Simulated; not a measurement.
# BHLYP/6-31G(d) (spherical functions) run of C5H8O2 (methyl crotonate)

Aim: the vertical singlet–triplet gap of C5H8O2 (methyl crotonate) at BHLYP/6-31G* (spherical functions), from 2 runs. 

Program for the calculation: unnamed code.

44 further runs of the same task are left out: 44 set aside as unsound or not needed. Runs told in other sessions of the task aren't counted.

### Step 1. The molecule

C5H8O2: 15 atoms, total charge 0, spin state singlet. As SMILES, `C/C=C/C(=O)OC`. Geometry: relaxed at PBE0-D4/def2-TZVP. This is one conformer, not always the lowest.

Bond lengths: C1–C2 1.483 Å, C2–C3 1.330 Å, C3–C4 1.472 Å, C4–O5 1.205 Å, C4–O6 1.343 Å, O6–C7 1.421 Å, C1–H8 1.095 Å, C1–H9 1.095 Å, C1–H10 1.091 Å, C2–H11 1.088 Å, C3–H12 1.085 Å, C7–H13 1.091 Å, C7–H14 1.088 Å, C7–H15 1.091 Å. Some angles: C1–C2–C3 125.3°, C2–C3–C4 120.6°, C3–C4–O5 126.1°, C3–C4–O6 110.7°, O5–C4–O6 123.2°, C4–O6–C7 115.1°, C1–C2–H11 117.6°, C3–C2–H11 117.1°, C2–C1–H8 110.5°, C2–C1–H9 110.5°.

### Step 2. The energy at BHLYP/6-31G(d) (spherical functions)

job.yaml

```yaml
crystal:
  periodic: [false, false, false]
  atoms:
    - {symbol: C, position_ang: [-2.707990, 0.668970, 1.083830]}
    - {symbol: C, position_ang: [-1.371070, 0.795220, 0.454750]}
    - {symbol: C, position_ang: [-0.510950, -0.202410, 0.273100]}
    - {symbol: C, position_ang: [0.793170, 0.039550, -0.365540]}
    - {symbol: O, position_ang: [1.201160, 1.099360, -0.768330]}
    - {symbol: O, position_ang: [1.499590, -1.100050, -0.449540]}
    - {symbol: C, position_ang: [2.779700, -0.972280, -1.054180]}
    - {symbol: H, position_ang: [-2.782810, 1.320650, 1.960210]}
    - {symbol: H, position_ang: [-3.490350, 0.995260, 0.391170]}
    - {symbol: H, position_ang: [-2.920720, -0.355520, 1.392210]}
    - {symbol: H, position_ang: [-1.065270, 1.781880, 0.112720]}
    - {symbol: H, position_ang: [-0.731670, -1.218110, 0.582720]}
    - {symbol: H, position_ang: [3.404900, -0.278700, -0.489660]}
    - {symbol: H, position_ang: [3.214740, -1.969360, -1.046130]}
    - {symbol: H, position_ang: [2.687560, -0.604470, -2.077320]}
basis:
  gaussian: {orbitals: 6-31G_st_-spherical.json}
hamiltonian: {xc: {name: BHLYP}}
accuracy: high
output: {orbitals: {seedname: orbitals}}
```

The basis set 6-31G* is read from a file made from the Basis Set Exchange's data (not shown).

Command:

```
$ dft run job.yaml --threads 1 --pin off --max-ram 3480MiB --events-out events.jsonl --progress --plain --runs-dir runs
```

The program printed:

```text
Warning: RAYON_NUM_THREADS=1 ignored (pool sized by the plan → 1); use --threads N
Functional definition: BHLYP
  name "BHLYP"
  parameter a = 0.5
  exchange = (1 - a)*b88_x + a*exact_x
  correlation = lyp_c
2827 factors; integrals over basis functions are off by at most 1.5e-8 eV
mean field evaluation 1: about -9397.4017 eV, gradient 5.2e1 eV
mean field evaluation 2: about -9397.5011 eV, gradient 5.5e1 eV
mean field evaluation 4: about -9402.8475 eV, gradient 2.7e0 eV
mean field evaluation 8: about -9403.7951 eV, gradient 4.2e-1 eV
mean field evaluation 16: about -9403.7957 eV, gradient 1.9e-4 eV
mean field -9403.79572701 eV, -345.5831188458 hartree, gradient 4.7e-8 eV, S^2 0.000000; 0 other end points of the search recorded, 0 dependent functions left out
reference -9403.79575467 eV, -345.5831198623 hartree; 27, 27 occupied and 87, 87 virtual orbitals, 2827 factors
Total energy: -9403.79575467 eV, -345.5831198623 hartree
```

Run time: 17 s. Hardware: 1 thread of Arm Neoverse V2, shared host; peak memory 0.48 GiB.

### Step 3. The triplet

job.yaml

```yaml
crystal:
  periodic: [false, false, false]
  atoms:
    - symbol: C
      position_ang: [-2.707990, 0.668970, 1.083830]
    - symbol: C
      position_ang: [-1.371070, 0.795220, 0.454750]
    - symbol: C
      position_ang: [-0.510950, -0.202410, 0.273100]
    - symbol: C
      position_ang: [0.793170, 0.039550, -0.365540]
    - symbol: O
      position_ang: [1.201160, 1.099360, -0.768330]
    - symbol: O
      position_ang: [1.499590, -1.100050, -0.449540]
    - symbol: C
      position_ang: [2.779700, -0.972280, -1.054180]
    - symbol: H
      position_ang: [-2.782810, 1.320650, 1.960210]
    - symbol: H
      position_ang: [-3.490350, 0.995260, 0.391170]
    - symbol: H
      position_ang: [-2.920720, -0.355520, 1.392210]
    - symbol: H
      position_ang: [-1.065270, 1.781880, 0.112720]
    - symbol: H
      position_ang: [-0.731670, -1.218110, 0.582720]
    - symbol: H
      position_ang: [3.404900, -0.278700, -0.489660]
    - symbol: H
      position_ang: [3.214740, -1.969360, -1.046130]
    - symbol: H
      position_ang: [2.687560, -0.604470, -2.077320]
basis:
  gaussian:
    orbitals: 6-31G_st_-spherical.json
magnetization:
  spin_polarized: true
  initial_magnetization: 2
hamiltonian:
  xc: {name: BHLYP}
accuracy: high
output:
  orbitals: {seedname: orbitals}
```

The basis set 6-31G* is read from a file made from the Basis Set Exchange's data (not shown).

Command:

```
$ dft run job.yaml --threads 1 --pin off --max-ram 3480MiB --events-out events.jsonl --progress --plain --runs-dir runs
```

The program printed:

```text
Warning: RAYON_NUM_THREADS=1 ignored (pool sized by the plan → 1); use --threads N
[... 5 set-up lines as earlier in the session ...]
2827 factors; integrals over basis functions are off by at most 1.5e-8 eV
mean field evaluation 1: about -9394.2161 eV, gradient 3.6e1 eV
mean field evaluation 2: about -9394.2794 eV, gradient 3.9e1 eV
mean field evaluation 4: about -9399.9166 eV, gradient 2.7e0 eV
mean field evaluation 8: about -9399.9755 eV, gradient 2.3e-1 eV
mean field evaluation 16: about -9399.9764 eV, gradient 1.5e-3 eV
mean field -9399.97643646 eV, -345.4427625072 hartree, gradient 7.8e-8 eV, S^2 2.015844; 0 other end points of the search recorded, 0 dependent functions left out
reference -9399.97646424 eV, -345.4427635280 hartree; 28, 26 occupied and 86, 88 virtual orbitals, 2827 factors
Total energy: -9399.97646424 eV, -345.4427635280 hartree
```

Run time: 28 s. Hardware: 1 thread of Arm Neoverse V2, shared host; peak memory 0.69 GiB.

### Step 4. Results

At BHLYP/6-31G* (spherical functions):

| quantity | value |
| --- | --- |
| singlet: total energy | -345.58312 Eh |
| singlet: HOMO energy | -8.54 eV |
| singlet: LUMO energy | 0.43 eV |
| singlet: HOMO–LUMO gap | 8.97 eV |
| triplet: total energy | -345.44276 Eh |
| triplet: HOMO energy (highest over α and β) | -4.75 eV |
| triplet: LUMO energy (lowest over α and β) | -3.21 eV |
| triplet: ⟨S²⟩ | 2.016 |
| vertical energy of the triplet above the singlet | 3.819 eV |

At this shape the triplet lies 3.82 eV (88 kcal/mol) above the singlet.
